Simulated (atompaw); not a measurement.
# Gd: generating and testing a PAW (atompaw) potential

Task: generate the file, and judge it by its logarithmic derivatives, its ghosts and its cutoff.

Program: atompaw 4.2.0.5. Reference atom: PBEsol, scalar-relativistic, spherical and spin-unpolarised. All values are calculated.

**1. Starting point**

Typed settings, in words:

```json
{"element": "gadolinium (Gd, Z = 64)", "type": "PAW", "frozen core": "[Kr] 4d10", "valence charge": "18", "reference configuration": "4f6 5s2 5p6 5d2 6s2 6p0", "partial waves": "5s (bound): rc 2.10 bohr; 6s (bound): rc 3.00 bohr; 5p (bound): rc 2.25 bohr; 6p (bound, empty): rc 2.25 bohr; 5d (bound): rc 3.00 bohr; 5d channel at 1.4 Ry: rc 3.00 bohr; 4f (bound): rc 0.95 bohr; 4f channel at 0.6 Ry: rc 0.95 bohr", "local potential": "troulliermartins scheme with l = 4 at 0.5 Ry, radius 2.95 bohr", "core correction": "smooth core density matched at 1.85 bohr", "augmentation charge": "gaussian compensation charge, radius 2.30 bohr; PAW radius 3.00 bohr; waves and projectors: custom polynom vanderbiltortho"}
```

An earlier all-electron run gives the scale for the radii.

All-electron outer shells of the reference configuration (PBEsol, scalar-relativistic, ld1.x):

```json
{"shell": "4p", "level (eV)": "-284.12", "outermost node (bohr)": "0.29", "outermost maximum (bohr)": "0.54"}
{"shell": "4d", "level (eV)": "-155.29", "outermost node (bohr)": "0.27", "outermost maximum (bohr)": "0.56"}
{"shell": "5s", "level (eV)": "-53.34", "outermost node (bohr)": "0.65", "outermost maximum (bohr)": "1.18"}
{"shell": "5p", "level (eV)": "-30.06", "outermost node (bohr)": "0.70", "outermost maximum (bohr)": "1.34"}
{"shell": "4f", "level (eV)": "-15.29", "outermost node (bohr)": "–", "outermost maximum (bohr)": "0.56"}
{"shell": "6s", "level (eV)": "-4.44", "outermost node (bohr)": "1.57", "outermost maximum (bohr)": "3.25"}
{"shell": "5d", "level (eV)": "-3.60", "outermost node (bohr)": "0.78", "outermost maximum (bohr)": "1.85"}
{"shell": "6p", "level (eV)": "-1.36", "outermost node (bohr)": "1.87", "outermost maximum (bohr)": "4.33"}
```

**2. Generation**

Gd.input reads:

```
Gd 64
GGA-PBESOL scalarrelativistic loggrid 2001 logderivrange -6 5 276
6 6 5 4 0 0
6 1 0
5 2 2
4 3 6
0 0 0
c
c
c
c
v
v
c
c
c
v
v
c
c
v
v
3
3.00 2.30 2.95 1.85
n
n
y
1.4
n
y
0.6
n
custom polynom vanderbiltortho gaussian
4 0.5 troulliermartins
2.10
3.00
2.25
2.25
3.00
3.00
0.95
0.95
PWSCFOUT
UPFDX 0.0125d0 UPFXMIN -7.d0 UPFZMESH 64.d0
END
```

The run is started by

```bash
$ atompaw < Gd.input > Gd.log
```

The output, the file Gd (summary file):

```text
 Completed calculations for Gd (AE)

 Exchange-correlation type: GGA, Perdew-Burke-Ernzerhof modified (PBEsol)

 Radial integration grid is logarithmic 
 r0 =   1.0575335E-04 h =   6.7682145E-03   n =      2001 rmax =   8.0000000E+01

 Scalar relativistic calculation

 AEatom converged in  44 iterations
   nz     =  64.00
   delta  =       2.430719367826E-15

 All Electron Orbital energies:         
  n  l      occupancy      energy
  1  0      2.0000000E+00 -3.6816400E+03
  2  0      2.0000000E+00 -6.0840320E+02
  3  0      2.0000000E+00 -1.3539203E+02
  4  0      2.0000000E+00 -2.7727385E+01
  5  0      2.0000000E+00 -3.9204411E+00
  6  0      2.0000000E+00 -3.2611383E-01
  2  1      6.0000000E+00 -5.4151639E+02
  3  1      6.0000000E+00 -1.1467564E+02
  4  1      6.0000000E+00 -2.0882726E+01
  5  1      6.0000000E+00 -2.2095206E+00
  6  1      0.0000000E+00 -9.9830516E-02
  3  2      1.0000000E+01 -8.7316068E+01
  4  2      1.0000000E+01 -1.1413592E+01
  5  2      2.0000000E+00 -2.6451432E-01
  4  3      6.0000000E+00 -1.1240627E+00

 Total energy
   Total                    :   -22533.89594476273487

 ---
 Completed calculations for Gd (SC)

 Exchange-correlation type: GGA, Perdew-Burke-Ernzerhof modified (PBEsol)

 Radial integration grid is logarithmic 
 r0 =   1.0575335E-04 h =   6.7682145E-03   n =      2001 rmax =   8.0000000E+01

 Scalar relativistic calculation

 SCatom converged in   4 iterations
   nz     =  64.00
   delta  =       1.127857892366E-16

 Valence Electron Orbital energies:         
  n  l      occupancy      energy
   5  0      2.0000000E+00 -3.9204411E+00
   6  0      2.0000000E+00 -3.2611383E-01
   5  1      6.0000000E+00 -2.2095206E+00
   6  1      0.0000000E+00 -9.9830512E-02
   5  2      2.0000000E+00 -2.6451432E-01
   4  3      6.0000000E+00 -1.1240627E+00

 Total energy
   Total                    :   -22533.89594473556281
   Valence                  :     -674.34362661665671

 PAW parameters: 
       lmax =            3
         rc =    3.0023901880053487     
        irc =         1516
   rc_shape =    2.3058230749002382     
    rc_vloc =    2.9620209588826687     
    rc_core =    1.8567798798023287     
   Vloc: Norm-conserving Troullier-Martins with l= 4;e=   5.0000E-01
   Projector type: polynomial pseudization + Vanderbilt ortho.
   Gaussian compensation charge shape with gausstol =   1.0000E-04

 Number of basis functions     8
 No.   n  nodes  l      Energy         Cp coeff         Occ
  1    5    4    0   -0.3920441E+01  0.7354062E+01  0.2000000E+01
  2    6    5    0   -0.3261138E+00  0.7466801E+01  0.2000000E+01
  3    5    3    1   -0.2209521E+01  0.2089445E+01  0.6000000E+01
  4    6    4    1   -0.9983051E-01  0.1689996E+03  0.0000000E+00
  5    5    2    2   -0.2645143E+00 -0.8667275E+00  0.2000000E+01
  6  999    3    2    0.1400000E+01 -0.7195766E+00  0.0000000E+00
  7    4    0    3   -0.1124063E+01 -0.4180064E+01  0.6000000E+01
  8  999    1    3    0.6000000E+00 -0.6644496E+02  0.0000000E+00

 Eigenvalues of overlap operator (in the basis of projectors):
    1        3.58066182E-01
    2        1.54761606E+00
    3        1.99705397E+00
    4        2.49114668E+00
    5        3.58376911E+01
    6        6.09440873E+01
    7        2.26938412E+02
    8        3.61492630E+03

 Orbital leakage outside PAW augmentation regions
   orb  is_core?  %out_of_sphere
   1 0    T           0.00
   2 0    T           0.00
   3 0    T          -0.00
   4 0    T           0.00
   5 0    F           0.22
   6 0    F          71.50
   2 1    T           0.00
   3 1    T           0.00
   4 1    T           0.00
   5 1    F           1.36
   6 1    F          91.47
   3 2    T           0.00
   4 2    T           0.00
   5 2    F          27.70
   4 3    F           0.17

 Summary of PAW energies
   Total valence energy     :   -674.34362339201209
   Smooth energy            :    179.39129311653269
   One center               :   -853.73491650854476
   Smooth kinetic           :    113.85193188788531
   Vloc energy              :     41.43350671312610
   Smooth exch-corr         :    -18.67910591300877
   One-center xc            :   -469.79906959237275
```

It took 13 s on 1 thread of Intel Xeon 6975P-C, shared host.

Partial waves on a coarse radial grid (AE all-electron, PS pseudo):

| r (bohr) | 6s AE | 6s PS |
| --- | --- | --- |
| 0.115 | -0.0255 | -0.0156 |
| 0.231 | -0.0758 | -0.0300 |
| 0.346 | 0.1177 | -0.0420 |
| 0.462 | 0.1668 | -0.0505 |
| 0.577 | 0.0704 | -0.0546 |
| 0.692 | -0.0698 | -0.0535 |
| 0.808 | -0.1879 | -0.0465 |
| 0.923 | -0.2565 | -0.0335 |
| 1.038 | -0.2756 | -0.0142 |
| 1.154 | -0.2536 | 0.0114 |
| 1.269 | -0.2022 | 0.0427 |
| 1.385 | -0.1314 | 0.0794 |
| 1.500 | -0.0513 | 0.1202 |
| 1.615 | 0.0320 | 0.1644 |
| 1.731 | 0.1146 | 0.2114 |
| 1.846 | 0.1918 | 0.2590 |
| 1.962 | 0.2632 | 0.3069 |
| 2.077 | 0.3264 | 0.3531 |
| 2.192 | 0.3818 | 0.3967 |
| 2.308 | 0.4297 | 0.4372 |
| 2.423 | 0.4697 | 0.4729 |
| 2.538 | 0.5026 | 0.5038 |
| 2.654 | 0.5293 | 0.5296 |
| 2.769 | 0.5498 | 0.5498 |
| 2.885 | 0.5651 | 0.5651 |
| 3.000 | 0.5754 | 0.5754 |

**3. Does it scatter like the atom?**

Taken from the files of the generation run. The phase is arctan(r·u′/u) with u = r·R, unwrapped, with energies in Ry. A pole is an energy at which the radial function vanishes at the test radius. The pseudo phase is shifted by a multiple of π to meet the all-electron one at the reference energy. Levels narrower than the energy grid can be missing from the poles. The last column is the largest difference on the grid between −1 and +1 Ry.

| channel | radius (bohr) | reference (Ry) | poles AE | poles PS | window around the reference with phases within 0.05 rad (Ry) | largest difference near zero (rad) |
| --- | --- | --- | --- | --- | --- | --- |
| s | 3.00 | -0.33 | -3.89, 1.98 | -3.89, 1.70 | below 2.1 | 0.016 |
| p | 3.00 | -0.10 | -2.11, 3.22 | -2.11, 3.23 | the whole range | 0.001 |
| d | 3.00 | -0.26 | 0.30 | 0.30 | the whole range | 0.001 |
| f | 3.00 | -1.12 | -1.10, 3.00 | -1.10, 2.94 | below 3.9 | 0.000 |

Phases (rad) along the scan:

| E (Ry) | s AE | s PS | f AE | f PS |
| --- | --- | --- | --- | --- |
| -6.00 | 1.421 | 1.421 | 1.441 | 1.441 |
| -5.52 | 1.412 | 1.412 | 1.436 | 1.436 |
| -5.04 | 1.401 | 1.401 | 1.430 | 1.430 |
| -4.56 | 1.384 | 1.383 | 1.424 | 1.424 |
| -4.08 | 1.312 | 1.311 | 1.416 | 1.416 |
| -3.60 | -1.739 | -1.739 | 1.408 | 1.408 |
| -3.12 | -1.775 | -1.776 | 1.397 | 1.397 |
| -2.64 | -1.805 | -1.806 | 1.385 | 1.385 |
| -2.16 | -1.843 | -1.844 | 1.369 | 1.369 |
| -1.68 | -1.900 | -1.902 | 1.347 | 1.347 |
| -1.20 | -2.002 | -2.004 | 1.262 | 1.262 |
| -0.72 | -2.236 | -2.237 | -1.835 | -1.835 |
| -0.24 | -3.006 | -3.007 | -1.895 | -1.895 |
| 0.24 | -4.104 | -4.113 | -1.993 | -1.993 |
| 0.72 | -4.463 | -4.476 | -2.216 | -2.216 |
| 1.20 | -4.602 | -4.621 | -2.985 | -2.986 |
| 1.68 | -4.678 | -4.709 | -4.146 | -4.150 |
| 2.16 | -4.731 | -4.786 | -4.507 | -4.511 |
| 2.64 | -4.775 | -4.894 | -4.648 | -4.654 |
| 3.12 | -4.819 | -5.232 | -4.732 | -4.744 |
| 3.60 | -4.872 | -7.227 | -4.802 | -4.827 |
| 4.08 | -4.947 | -7.665 | -4.881 | -4.951 |
| 4.56 | -5.085 | -7.770 | -5.012 | -5.333 |

**4. Cutoff and ghost test in a Bessel basis**

A separate test, outside the generator: the pseudo-atom's Hamiltonian at the reference potential is diagonalised in spherical Bessel functions j_l(qr) that vanish at 20 bohr, with q² up to the cutoff.

All-electron valence levels (Ry): 5s -3.9204, 6s -0.3261, 5p -2.2095, 6p -0.0998, 5d -0.2645, 4f -1.1241. The lowest levels of each channel (Ry) by cutoff; the last column sums, over occupied levels, occupation times the distance from the level at 400 Ry. A positive value at high cutoff is not a bound level.

| cutoff (Ry) | s #1 | s #2 | p #1 | p #2 | d #1 | f #1 | Σ f·Δε (mRy) |
| --- | --- | --- | --- | --- | --- | --- | --- |
| 8 | -3.8977 | -0.3260 | -2.1028 | -0.0908 | -0.2596 | 0.1010 | 8045.9 |
| 15 | -3.9198 | -0.3261 | -2.2085 | -0.0997 | -0.2641 | 0.1010 | 7358.3 |
| 25 | -3.9204 | -0.3261 | -2.2094 | -0.0998 | -0.2645 | 0.1010 | 7350.9 |
| 40 | -3.9204 | -0.3261 | -2.2095 | -0.0998 | -0.2645 | 0.1010 | 7349.9 |
| 55 | -3.9204 | -0.3261 | -2.2095 | -0.0998 | -0.2645 | 0.1009 | 7349.3 |
| 90 | -3.9204 | -0.3261 | -2.2095 | -0.0998 | -0.2645 | -0.8440 | 1679.8 |
| 120 | -3.9204 | -0.3261 | -2.2095 | -0.0998 | -0.2645 | -1.1044 | 117.5 |
| 180 | -3.9204 | -0.3261 | -2.2095 | -0.0998 | -0.2645 | -1.1166 | 44.2 |
| 230 | -3.9204 | -0.3261 | -2.2095 | -0.0998 | -0.2645 | -1.1231 | 5.0 |
| 260 | -3.9204 | -0.3261 | -2.2095 | -0.0998 | -0.2645 | -1.1233 | 4.1 |
| 400 | -3.9204 | -0.3261 | -2.2095 | -0.0998 | -0.2645 | -1.1240 | 0.0 |

The sum stays within 10 mRy from 230 Ry and within 1 mRy only somewhere over 300 Ry. The sum leaves out empty levels, which can need more. Ghost test: no level below the all-electron spectrum of its channel (s, p, d, f tested).

**5. Results**

```
                                                quantity                                              value
               cutoffs for 10 and 1 mRy, occupied levels                             230 Ry and over 300 Ry
                                            bound ghosts                                         none found
largest phase difference near zero energy, channels read                                          0.016 rad
         lowest eigenvalue of the overlap (Bessel basis)                                          0.463 (s)
        share of valence orbitals outside the PAW sphere  5s 0 %, 6s 72 %, 5p 1 %, 6p 91 %, 5d 28 %, 4f 0 %
                                                UPF file                                            written
```

**Reading.** It counts as very hard, with 230 Ry needed at the looser tolerance. The tighter tolerance needs over 300 Ry, and converged work needs a cutoff nearer that. The slowest occupied level is 4f: taken alone it needs 230 Ry to come within 1 mRy, against 21 Ry for 5p. It is free of bound ghosts as far as tested. Near zero energy the phases of the channels with partial waves agree within 0.016 rad.
